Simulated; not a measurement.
# NiAgP: one candidate structure, part 3 of 3

Where does NiAgP go from the start given, matlockite type (P4/nmm, No. 129)?

DFT PBE, scalar-relativistic, plane waves, PAW. Earlier steps stand in the parts before.

**4. The relaxation**

input.yaml reads:

```yaml
crystal:
  lattice:
    - [3.61652108, 0.0, 0.0]
    - [0.0, 3.61652108, 0.0]
    - [0.0, 0.0, 6.812222486]
  atoms:
    - { symbol: Ni, position: [0.5, 0.0, 0.1949806368] }
    - { symbol: Ni, position: [0.0, 0.5, 0.8050193632] }
    - { symbol: Ag, position: [0.5, 0.0, 0.6023967396] }
    - { symbol: Ag, position: [0.0, 0.5, 0.3976032604] }
    - { symbol: P, position: [0.0, 0.0, 0.0] }
    - { symbol: P, position: [0.5, 0.5, 0.0] }
basis:
  ecutwfc: 420
kpoints:
  mp_grid: { grid: [10, 10, 6] }
hamiltonian:
  xc: pbe
scf:
  occupations: { method: gaussian, width: 0.1 }
output:
  forces: true
  stress: true
  eigenvalues: true
relax:
  adjacent_minimum: "off"
  f_tol: 0.01
  max_steps: 80
  cell: { stress_tol: 0.05 }
```

Launch:

```
$ dft run input.yaml --threads 1 --pin off --max-ram 2560MiB --backend cpu --events-out ev --progress --plain --runs-dir out
```

What it wrote:

```text
Warning: RAYON_NUM_THREADS=1 ignored (pool sized by the plan → 1); use --threads N
Engine: dft, aarch64-unknown-linux-gnu
Pseudopotentials: kind: paw
Pseudopotential: Ni, paw, valence charge 18, recommended cutoff 420 eV (normal), Ni.paw
Pseudopotential: Ag, paw, valence charge 19, recommended cutoff 420 eV (normal), Ag.paw
Pseudopotential: P, paw, valence charge 5, recommended cutoff 420 eV (normal), P.paw
Functional definition: PBE
  parameter kappa = 0.804
  parameter beta = 0.06672455060314922
  exchange = pbe_x(kappa = kappa, mu = beta*pi^2/3)
  correlation = pbe_c(beta = beta)
Crystal: 6 atoms, lattice volume = 89.099 Å³
Basis set: ecut = 420 eV, 1751 PW (Γ), exchange–correlation on 50×50×96 points (8 copies of the dense FFT grid, shifted against one another)
Bands: 51, of which v1, the nominal top of the filled ones, is band 42 counted from 1 (41 counted from 0)
Symmetry: 16 space group operations
Space group: P4/nmm (ITA 129), of the structure as read, at distance tolerance 4.5e-5 Å
k-points: 84 of 600
Non-local potential: Ni, projectors of the file, l = 0: 3, l = 1: 2, l = 2: 3, l = 3: 1
Non-local potential: Ag, projectors of the file, l = 0: 3, l = 1: 2, l = 2: 2, l = 3: 1
Non-local potential: P, projectors of the file, l = 0: 2, l = 1: 2, l = 2: 2
PAW form: soft (Blöchl's): semilocal exchange-correlation on the pseudo side does not see the compensation charge
PAW one-centre angular grid: Ni, 590 points (default); XC on 64 Gauss nodes
PAW one-centre angular grid: Ag, 590 points (default); XC on 64 Gauss nodes
PAW one-centre angular grid: P, 110 points (default); XC on 64 Gauss nodes
Initial density: superposition of atomic densities (neutral atoms: chi_scale 0, normalization atom), corrected by the library's trained network
Initial wavefunctions: pseudopotential atomic-orbital guess
Functional: x = pbe(κ = 0.804, μ = 0.2195149727645171), c = pbe(β = 0.06672455060314922)
SCF iter   1: F=—  HF=-28372.043818 eV  |F-HF|=—  |Δ(HF+E_count)|=         —  Δρ=3.79e-3  dr2=1.62e-2  ethr=1.77e-3  ⟨swp⟩=7.5  Hψ=17453  notcnv=0  defer=16
preconditioner: auto → Kerker (q_TF=auto, 2.702 Å⁻¹)  [metal: Δε(μ)=0.008 eV  Ē_g=8.175 eV  σ=0.100 eV  W_gap=0.05  n_scr=36 (ndim 8)  ℏωp=28.4 eV  f_vac=0.000  D(μ)=3.14/eV (n_scr^D=20)]
SCF iter   2: F=—  HF=-28372.042630 eV  |F-HF|=—  |Δ(HF+E_count)|=   1.19e-3  Δρ=2.41e-3  dr2=6.79e-3  ethr=1.93e-5  ⟨swp⟩=2.1  Hψ=7873  notcnv=0  defer=37
SCF iter   3: F=—  HF=-28372.042005 eV  |F-HF|=—  |Δ(HF+E_count)|=   6.25e-4  Δρ=1.21e-3  dr2=1.18e-3  ethr=8.08e-6  ⟨swp⟩=1.9  Hψ=4582  notcnv=0  defer=37
SCF iter   4: F=—  HF=-28372.041826 eV  |F-HF|=—  |Δ(HF+E_count)|=   1.79e-4  Δρ=4.80e-4  dr2=2.49e-4  ethr=1.40e-6  ⟨swp⟩=2.3  Hψ=5590  notcnv=0  defer=37
SCF iter   5: F=—  HF=-28372.041802 eV  |F-HF|=—  |Δ(HF+E_count)|=   2.36e-5  Δρ=2.26e-4  dr2=4.85e-5  ethr=2.96e-7  ⟨swp⟩=1.4  Hψ=4679  notcnv=0  defer=37
SCF iter   6: F=—  HF=-28372.041801 eV  |F-HF|=—  |Δ(HF+E_count)|=   1.77e-6  Δρ=4.23e-5  dr2=3.30e-6  ethr=5.77e-8  ⟨swp⟩=1.8  Hψ=4392  notcnv=0  defer=37
SCF iter   7: F=—  HF=-28372.041800 eV  |F-HF|=—  |Δ(HF+E_count)|=   4.39e-7  Δρ=1.04e-5  dr2=3.59e-7  ethr=3.93e-9  ⟨swp⟩=2.2  Hψ=5668  notcnv=0  defer=37
SCF iter   8: F=-28372.041800 eV  HF=-28372.041800 eV  |F-HF|=1.53e-8  |Δ(HF+E_count)|=   4.26e-8  Δρ=4.37e-6  dr2=2.44e-8  ethr=1.19e-10  ⟨swp⟩=10.5  Hψ=19362  notcnv=0
SCF 1 converged in 8 iterations: F = -28372.041800 eV  dr2 = 2.44e-8
relax step   1: F+E_penalty+E_count = -28372.04180007 eV  Δ(F+E_penalty+E_count) = +0.000e0 eV  max|allowed force component| = 2.745e-2 eV/Å  Δτ_max = 0.0000 Å  P = +0.102 GPa  Ω = 89.099 Å³  (8 SCF iters, dr2 threshold 1.00e-7 eV, accepted)
Crystal: 6 atoms, lattice volume = 89.060 Å³
Initial density: handed on by an earlier stage of this run
Initial wavefunctions: those handed on with the density
iter 1 solved again at ethr=2.18e-7 eV; its pass at ethr=3.10e-3 eV (dr2=1.83e-4 eV) is discarded
SCF iter   1: F=—  HF=-28372.041970 eV  |F-HF|=—  |Δ(HF+E_count)|=         —  Δρ=4.89e-4  dr2=1.80e-4  ethr=2.18e-7  ⟨swp⟩=2.9  Hψ=18255  notcnv=0
preconditioner: auto → Kerker (q_TF=auto, 2.702 Å⁻¹)  [metal: Δε(μ)=0.021 eV  Ē_g=8.156 eV  σ=0.100 eV  W_gap=0.12  n_scr=36 (ndim 8)  ℏωp=28.4 eV  f_vac=0.000  D(μ)=3.06/eV (n_scr^D=20)]
SCF iter   2: F=—  HF=-28372.041955 eV  |F-HF|=—  |Δ(HF+E_count)|=   1.57e-5  Δρ=1.84e-4  dr2=3.16e-5  ethr=2.14e-7  ⟨swp⟩=1.2  Hψ=4309  notcnv=0
SCF iter   3: F=—  HF=-28372.041953 eV  |F-HF|=—  |Δ(HF+E_count)|=   2.05e-6  Δρ=6.89e-5  dr2=5.29e-6  ethr=3.77e-8  ⟨swp⟩=2.4  Hψ=5964  notcnv=0
SCF iter   4: F=—  HF=-28372.041952 eV  |F-HF|=—  |Δ(HF+E_count)|=   3.20e-7  Δρ=1.98e-5  dr2=5.12e-7  ethr=6.29e-9  ⟨swp⟩=1.4  Hψ=4397  notcnv=0
SCF iter   5: F=—  HF=-28372.041952 eV  |F-HF|=—  |Δ(HF+E_count)|=   5.47e-8  Δρ=5.15e-6  dr2=7.99e-8  ethr=6.09e-10  ⟨swp⟩=2.6  Hψ=6068  notcnv=0
SCF iter   6: F=-28372.041952 eV  HF=-28372.041952 eV  |F-HF|=1.55e-8  |Δ(HF+E_count)|=   9.99e-9  Δρ=2.11e-6  dr2=1.71e-8  ethr=5.61e-11  ⟨swp⟩=6.2  Hψ=16197  notcnv=0
SCF 2 converged in 6 iterations: F = -28372.041952 eV  dr2 = 1.71e-8
relax step   2: F+E_penalty+E_count = -28372.04195229 eV  Δ(F+E_penalty+E_count) = -1.522e-4 eV  max|allowed force component| = 1.960e-2 eV/Å  Δτ_max = 0.0056 Å  P = +0.081 GPa  Ω = 89.060 Å³  energy of the carried Pulay correction = +1.331e-5 eV  (6 SCF iters, dr2 threshold 4.71e-8 eV, accepted)
Crystal: 6 atoms, lattice volume = 89.110 Å³
Basis set: ecut = 420 eV, 1767 PW (Γ), exchange–correlation on 50×50×96 points (8 copies of the dense FFT grid, shifted against one another)
iter 1 solved again at ethr=8.15e-8 eV; its pass at ethr=3.10e-3 eV (dr2=6.85e-5 eV) is discarded
SCF iter   1: F=—  HF=-28372.041979 eV  |F-HF|=—  |Δ(HF+E_count)|=         —  Δρ=2.34e-4  dr2=6.76e-5  ethr=8.15e-8  ⟨swp⟩=2.7  Hψ=16673  notcnv=0
preconditioner: auto → Kerker (q_TF=auto, 2.702 Å⁻¹)  [metal: Δε(μ)=0.019 eV  Ē_g=8.152 eV  σ=0.100 eV  W_gap=0.10  n_scr=36 (ndim 8)  ℏωp=28.4 eV  f_vac=0.000  D(μ)=3.08/eV (n_scr^D=20)]
SCF iter   2: F=—  HF=-28372.041989 eV  |F-HF|=—  |Δ(HF+E_count)|=   1.03e-5  Δρ=9.92e-5  dr2=2.49e-5  ethr=8.05e-8  ⟨swp⟩=1.0  Hψ=4284  notcnv=0
SCF iter   3: F=—  HF=-28372.041985 eV  |F-HF|=—  |Δ(HF+E_count)|=   4.33e-6  Δρ=3.26e-5  dr2=3.07e-6  ethr=2.96e-8  ⟨swp⟩=1.3  Hψ=4323  notcnv=0
SCF iter   4: F=—  HF=-28372.041976 eV  |F-HF|=—  |Δ(HF+E_count)|=   9.51e-6  Δρ=1.88e-5  dr2=4.97e-7  ethr=3.65e-9  ⟨swp⟩=2.0  Hψ=5047  notcnv=0
iter 5 did not close the SCF: its close was put off for the readings that it lacked (scf_convergence_deferred on its scf_iter line)
SCF iter   5: F=-28372.041975 eV  HF=-28372.041975 eV  |F-HF|=1.14e-8  |Δ(HF+E_count)|=   6.63e-8  Δρ=3.73e-6  dr2=1.87e-8  ethr=5.92e-10  ⟨swp⟩=1.8  Hψ=4403  notcnv=0
SCF iter   6: F=-28372.041975 eV  HF=-28372.041975 eV  |F-HF|=2.06e-9  |Δ(HF+E_count)|=   1.97e-9  Δρ=1.35e-6  dr2=2.73e-9  ethr=2.22e-11  ⟨swp⟩=4.2  Hψ=19810  notcnv=0
SCF 3 converged in 6 iterations: F = -28372.041975 eV  dr2 = 2.73e-9
relax step   3: F+E_penalty+E_count = -28372.04197545 eV  Δ(F+E_penalty+E_count) = -2.316e-5 eV  max|allowed force component| = 3.755e-3 eV/Å  Δτ_max = 0.0010 Å  P = -0.011 GPa  Ω = 89.110 Å³  energy of the carried Pulay correction = -3.961e-6 eV  (6 SCF iters, dr2 threshold 2.40e-8 eV, accepted)
Initial wavefunctions: pseudopotential atomic-orbital guess (no wavefunctions were taken with the density)
iter 1 solved again at ethr=1.79e-6 eV; its pass at ethr=3.10e-3 eV (dr2=1.50e-3 eV) is discarded
SCF iter   1: F=—  HF=-28372.041906 eV  |F-HF|=—  |Δ(HF+E_count)|=         —  Δρ=1.22e-4  dr2=2.81e-7  ethr=1.79e-6  ⟨swp⟩=3.0  Hψ=26775  notcnv=0
eigensolver tolerance schedule: the retry pair's looser diagonalisation over-reported the residual by 5334.79 of it (diagonalisation noise at an unbounded share of the residual, at the tolerance the schedule requests for it); recorded, not acted on — ethr = c·dr2/N_el stays at c = 1.0e-1
preconditioner: auto → Kerker (q_TF=auto, 2.702 Å⁻¹)  [metal: Δε(μ)=0.019 eV  Ē_g=8.151 eV  σ=0.100 eV  W_gap=0.11  n_scr=36 (ndim 8)  ℏωp=28.4 eV  f_vac=0.000  D(μ)=3.08/eV (n_scr^D=20)]
SCF iter   2: F=—  HF=-28372.041963 eV  |F-HF|=—  |Δ(HF+E_count)|=   5.75e-5  Δρ=6.18e-5  dr2=7.24e-8  ethr=3.35e-10  ⟨swp⟩=3.4  Hψ=10618  notcnv=0
SCF iter   3: F=—  HF=-28372.041979 eV  |F-HF|=—  |Δ(HF+E_count)|=   1.56e-5  Δρ=3.08e-6  dr2=2.23e-9  ethr=8.62e-11  ⟨swp⟩=1.2  Hψ=4346  notcnv=0
SCF iter   4: F=—  HF=-28372.041979 eV  |F-HF|=—  |Δ(HF+E_count)|=   2.25e-8  Δρ=5.05e-7  dr2=3.37e-10  ethr=2.66e-12  ⟨swp⟩=2.5  Hψ=6905  notcnv=0
SCF iter   5: F=—  HF=-28372.041979 eV  |F-HF|=—  |Δ(HF+E_count)|=  1.46e-11  Δρ=3.04e-7  dr2=1.68e-10  ethr=1.00e-12  ⟨swp⟩=1.1  Hψ=4290  notcnv=0
iter 6 did not close the SCF: its close was put off for the readings that it lacked (scf_convergence_deferred on its scf_iter line)
SCF iter   6: F=-28372.041979 eV  HF=-28372.041979 eV  |F-HF|=1.09e-11  |Δ(HF+E_count)|=  7.28e-12  Δρ=1.03e-7  dr2=1.12e-11  ethr=1.00e-12  ⟨swp⟩=1.0  Hψ=4286  notcnv=0
SCF iter   7: F=-28372.041979 eV  HF=-28372.041979 eV  |F-HF|=1.09e-11  |Δ(HF+E_count)|=  7.28e-12  Δρ=6.88e-8  dr2=1.99e-12  ethr=1.00e-12  ⟨swp⟩=5.5  Hψ=16171  notcnv=0
SCF 4 converged in 7 iterations: F = -28372.041979 eV  dr2 = 1.99e-12
relax step   4: F+E_penalty+E_count = -28372.04197902 eV  Δ(F+E_penalty+E_count) = -3.573e-6 eV  max|allowed force component| = 3.756e-3 eV/Å  Δτ_max = 0.0000 Å  P = -0.011 GPa  Ω = 89.110 Å³  stress off target by 1.11e-2 GPa  SCF on the basis re-selected at this cell (its energy is not comparable with the rows above)  (7 SCF iters)
basis re-selected at this cell: Δ(F+E_penalty+E_count) = -3.573e-6 eV, ΔP = -0.000 GPa vs the last step (what re-selecting the basis moved, of the pressure what is left beyond the Pulay correction that the steps carried, after the strain that the cell walked since its last selection, with what the two solves' SCF thresholds leave and, on support functions, any second-order correction that the steps lacked; it is no measure of the basis error at this ecutwfc). This SCF's stress stands 1.11e-2 GPa from its target on what of the cell is left free (relax.cell.stress_tol is 5.00e-2 GPa) and its largest allowed force component is 3.76e-3 eV/Å (relax.f_tol is 1.00e-2 eV/Å): within both
SCF converged after 7 iterations
Free energy (F): -28372.041979 eV
Harris-Foulkes:  -28372.041979 eV  (|F-HF|=1.09e-11)
Internal energy: -28372.026596 eV  (E = F + TS)
E sigma→0 (E₀):  -28372.034287 eV
Entropy (-TS):   -0.015383 eV (-2.564 meV/atom)
Fermi energy:    14.705903 eV
--- Per-component energies (eV) ---
  E_band       = -1203.373616
  E_kinetic    = 1767.247595
  E_local      = -13778.486011  (includes V_loc(G=0)·N_el)
  E_nonlocal   = 1503.275541
  E_hartree    = 6007.873925
  E_xc         = -663.623207
  E_vxc        = -811.884069  (∫ρ·V_xc dr)
  E_paw        = -12207.813698  (= ΣΔE_a)
  E_vpaw       = -1899.276298  (= ΣTr[D̂ρ^β])
  E_aug_tail   = 0.001709  (compensation charges beyond the density's cutoff)
  E_ewald      = -11000.502449
  E_smearing   = -0.015383  (= −TS)
  E_closure    = -0.000000  (closes the sum)
  Σ components = -28372.041979   (vs F -28372.041979, Δ=0.00e0)
--- Forces (eV/Å), atoms counted from 1 ---
  atom   1  Ni     0.00000000     0.00000000     0.00375578
  atom   2  Ni     0.00000000     0.00000000    -0.00375578
  atom   3  Ag     0.00000000     0.00000000    -0.00124923
  atom   4  Ag    -0.00000000     0.00000000     0.00124923
  atom   5  P      0.00000000     0.00000000     0.00000000
  atom   6  P      0.00000000     0.00000000     0.00000000
  max |Σ_I F_I| component: 5.57e-17 eV/Å
--- Stress (GPa, compression-positive) ---
       -0.011078       0.000000       0.000000
        0.000000      -0.011078       0.000000
        0.000000       0.000000      -0.009829
  P = ⅓ Tr σ = -0.0107 GPa (-0.107 kbar)
--- Band table (eV; the first three rows and the last of 84) ---
  k-point 0: bands = ["-88.9687", "-88.9686", "-77.1533", "-77.1435", "-49.4019", "-49.4019", "-49.4015", "-49.4015", "-49.3509", "-49.3500", "-40.6514", "-40.6514", "-40.6387", "-40.6138", "-40.6016", "-40.6016", "-0.5099", "7.0319", "7.2923", "8.4325", "8.4325", "8.7999", "9.4038", "9.5813", "9.9599", "10.1343", "10.3816", "10.3816", "10.6618", "10.6618", "10.9493", "11.1881", "11.4707", "11.9763", "12.0740", "12.0740", "12.3829", "12.4760", "12.7475", "13.8080", "13.8080", "14.0308", "16.1919", "17.9255", "18.2343", "19.0948", "19.0948", "19.6145", "19.9888", "19.9888", "21.2732"]
  k-point 1: bands = ["-88.9687", "-88.9686", "-77.1533", "-77.1435", "-49.4019", "-49.4019", "-49.4015", "-49.4015", "-49.3509", "-49.3500", "-40.6514", "-40.6514", "-40.6387", "-40.6138", "-40.6016", "-40.6016", "-0.5059", "7.0418", "7.0887", "8.4393", "8.4393", "9.1008", "9.4272", "9.4365", "9.9627", "10.3275", "10.3567", "10.3567", "10.6711", "10.6711", "10.9955", "11.1776", "11.4156", "11.9123", "12.0425", "12.0425", "12.4054", "12.5298", "12.7328", "13.9076", "13.9076", "14.0298", "15.8456", "17.5654", "17.9249", "18.9331", "18.9331", "19.6175", "19.6175", "20.7679", "21.9353"]
  k-point 2: bands = ["-88.9687", "-88.9686", "-77.1533", "-77.1435", "-49.4019", "-49.4019", "-49.4015", "-49.4015", "-49.3509", "-49.3500", "-40.6514", "-40.6514", "-40.6387", "-40.6138", "-40.6016", "-40.6016", "-0.4980", "6.8001", "7.0622", "8.4533", "8.4533", "9.2492", "9.4174", "9.6400", "9.9684", "10.3088", "10.3088", "10.6607", "10.6881", "10.6881", "11.1571", "11.1572", "11.2556", "11.7592", "11.9858", "11.9858", "12.4572", "12.6960", "12.6987", "14.0276", "14.1120", "14.1120", "14.9266", "17.2035", "17.9237", "18.4641", "18.4641", "19.4496", "19.4496", "21.9358", "22.4313"]
  k-point 83: bands = ["-88.9687", "-88.9687", "-77.1481", "-77.1481", "-49.4029", "-49.4029", "-49.4025", "-49.4025", "-49.3504", "-49.3504", "-40.6620", "-40.6620", "-40.6256", "-40.6256", "-40.5995", "-40.5995", "3.2667", "3.2667", "6.2183", "6.2183", "9.3582", "9.3582", "9.6449", "9.6449", "10.3208", "10.3208", "10.7065", "10.7065", "11.0185", "11.0185", "11.1472", "11.1472", "12.1479", "12.1479", "12.2374", "12.2374", "12.2676", "12.2676", "12.6674", "12.6674", "13.3310", "13.3310", "16.3528", "16.3528", "18.2234", "18.2234", "19.5663", "19.5663", "20.1632", "20.1632", "20.3892"]
--- Relaxed structure (3 steps of the walk, 3 accepted, 1 SCFs on fresh bases) ---
  F+E_penalty+E_count = -28372.04197902 eV   max|allowed force component| = 3.756e-3 eV/Å   (the final SCF, on the basis selected at the relaxed cell)
  cell:  # Å, volume = 89.1102 Å³
    - [3.6177944544067344, 1.9493263695643848e-35, 0.0]
    - [1.9493263695643848e-35, 3.6177944544067344, 0.0]
    - [0.0, 0.0, 6.80831689108613]
  atoms:
    - { symbol: Ni, position: [0.5, 0.0, 0.1953606862489067] }
    - { symbol: Ni, position: [-4.160442413493489e-36, 0.5, 0.804639313751093] }
    - { symbol: Ag, position: [0.5, 0.0, 0.6030841101839349] }
    - { symbol: Ag, position: [5.824619378890884e-36, 0.5, 0.3969158898160649] }
    - { symbol: P, position: [-8.320884826986978e-37, 6.240663620240233e-37, -6.596726026108172e-35] }
    - { symbol: P, position: [0.5, 0.5, -9.423894323011673e-36] }
```

Run time: 1.7 min. Hardware: 1 thread of Arm Neoverse V2, shared host; peak memory 0.56 GiB.

Relaxation path:

```csv
step,energy from step 1 (eV/cell),largest force component (eV/Å),pressure (GPa),volume (Å³)
1,0.0000,0.0275,0.10,89.10
2,-0.0002,0.0196,0.08,89.06
3,-0.0002,0.0038,-0.01,89.11
4,-0.0002,0.0038,-0.01,89.11
```

Step 1 is the start. Step 4 repeats the geometry before it on a plane-wave basis chosen anew for that cell, so its energy need not be comparable with the rows above.

|  | before | after | change |
| --- | --- | --- | --- |
| a (Å) | 3.617 | 3.618 | 0.0 % |
| b (Å) | 3.617 | 3.618 | 0.0 % |
| c (Å) | 6.812 | 6.808 | -0.1 % |
| volume (Å³/atom) | 14.85 | 14.85 | 0.0 % |
| shortest distance (Å) | 2.244 | 2.245 | +0.1 % |
| space group (0.01 Å) | P4/nmm | P4/nmm | same |

The run keeps the 16 symmetry operations of the start, so it could not have lowered the symmetry.

**5. Changing settings: ecutwfc 300 eV, dr2_threshold 1.0e-09**

input.yaml reads:

```yaml
crystal:
  lattice:
    - [3.6177944544, 0.0, 0.0]
    - [0.0, 3.6177944544, 0.0]
    - [0.0, 0.0, 6.8083168911]
  atoms:
    - { symbol: Ni, position: [0.5, 0.0, 0.1953606862] }
    - { symbol: Ni, position: [0.0, 0.5, 0.8046393138] }
    - { symbol: Ag, position: [0.5, 0.0, 0.6030841102] }
    - { symbol: Ag, position: [0.0, 0.5, 0.3969158898] }
    - { symbol: P, position: [0.0, 0.0, 0.0] }
    - { symbol: P, position: [0.5, 0.5, 0.0] }
basis:
  ecutwfc: "300 eV"
kpoints:
  mp_grid: { grid: [10, 10, 6] }
hamiltonian:
  xc: pbe
scf:
  occupations: { method: gaussian, width: 0.1 }
  convergence: { dr2_threshold: 1.0e-09 }
output:
  forces: true
  eigenvalues: true
  stress: true
```

Launch:

```
$ dft run input.yaml --threads 1 --pin off --max-ram 2560MiB --backend cpu --events-out ev --progress --plain --runs-dir out
```

What it wrote, shortened:

```text
Warning: basis.ecutwfc = 300 eV is below the records' recommended 420 eV, and the density's cutoff is lower with it unless basis.ecutrho_ratio is high enough to keep the records' density cutoff: compare with a run at a higher cutoff
Warning: output.stress: scf.convergence.dr2_threshold = 1e-9 eV is looser than the 6e-10 eV advised for a printed stress (1e-10 eV for each atom of the cell: 6). What an SCF threshold leaves in a stress goes as its square root, and in the free energy as the threshold itself, and one [...]
Warning: RAYON_NUM_THREADS=1 ignored (pool sized by the plan → 1); use --threads N
[...]
Pseudopotentials: kind: paw
[...]
Free energy (F): -28371.164257 eV
[...]
E sigma→0 (E₀):  -28371.156632 eV
Entropy (-TS):   -0.015249 eV (-2.542 meV/atom)
Fermi energy:    14.682278 eV
[...]
--- Forces (eV/Å), atoms counted from 1 ---
  atom   1  Ni     0.00000000     0.00000000     0.11945370
  atom   2  Ni    -0.00000000     0.00000000    -0.11945370
  atom   3  Ag    -0.00000000     0.00000000    -0.01413090
  atom   4  Ag     0.00000000     0.00000000     0.01413090
  atom   5  P      0.00000000     0.00000000    -0.00000000
  atom   6  P     -0.00000000     0.00000000     0.00000000
[...]
--- Stress (GPa, compression-positive) ---
        0.183911      -0.000000      -0.000000
       -0.000000       0.183911      -0.000000
       -0.000000      -0.000000       0.354333
  P = ⅓ Tr σ = 0.2407 GPa (2.407 kbar)
--- Band table (eV; the first three rows and the last of 84) ---
[...]
```

Run time: 16 s. Hardware: 1 thread of Arm Neoverse V2, shared host; peak memory 0.44 GiB.

```tsv
run	ending	energy change	pressure (GPa)	gap (eV)	force (eV/Å)	cycles	time
step 4	converged	0	0.0	0.00	0.00	-	1.7 min
variant	converged	+146.3 meV/atom	0.2	0.00	0.12	10	16 s
```

Changing the cutoff and convergence setting moves the energy by +146.3 meV/atom, and the largest force goes from 0.00 to 0.12 eV/Å. The lower cutoff gives the higher energy: the smaller basis describes the state less well. The log warns that the cutoff is under what these potentials recommend, so the shift is basis error. The variant is not converged in its settings.

**6. Results**

This closing draws on all 3 parts. Changes of volume or cell count from the first structure of part 1.

Formation energies count from the elements, computed with the same settings in runs not shown here.

| quantity | value |
| --- | --- |
| cell | a = 3.618 Å, b = 3.618 Å, c = 6.808 Å, α = 90.00°, β = 90.00°, γ = 90.00° |
| space group | P4/nmm (No. 129) |
| volume | 14.85 Å³/atom |
| gap on the mesh | none (metal) |
| formation energy from the elements | -0.024 eV/atom |

The space group stayed P4/nmm, and from the first guess the volume went from 14.24 to 14.85 Å³/atom. With -0.02 eV/atom it lies under the elements, which doesn't yet make it stable against other compounds of them. A spin-polarised run here lost its starting moments, which speaks against magnetism, though one start doesn't rule it out.
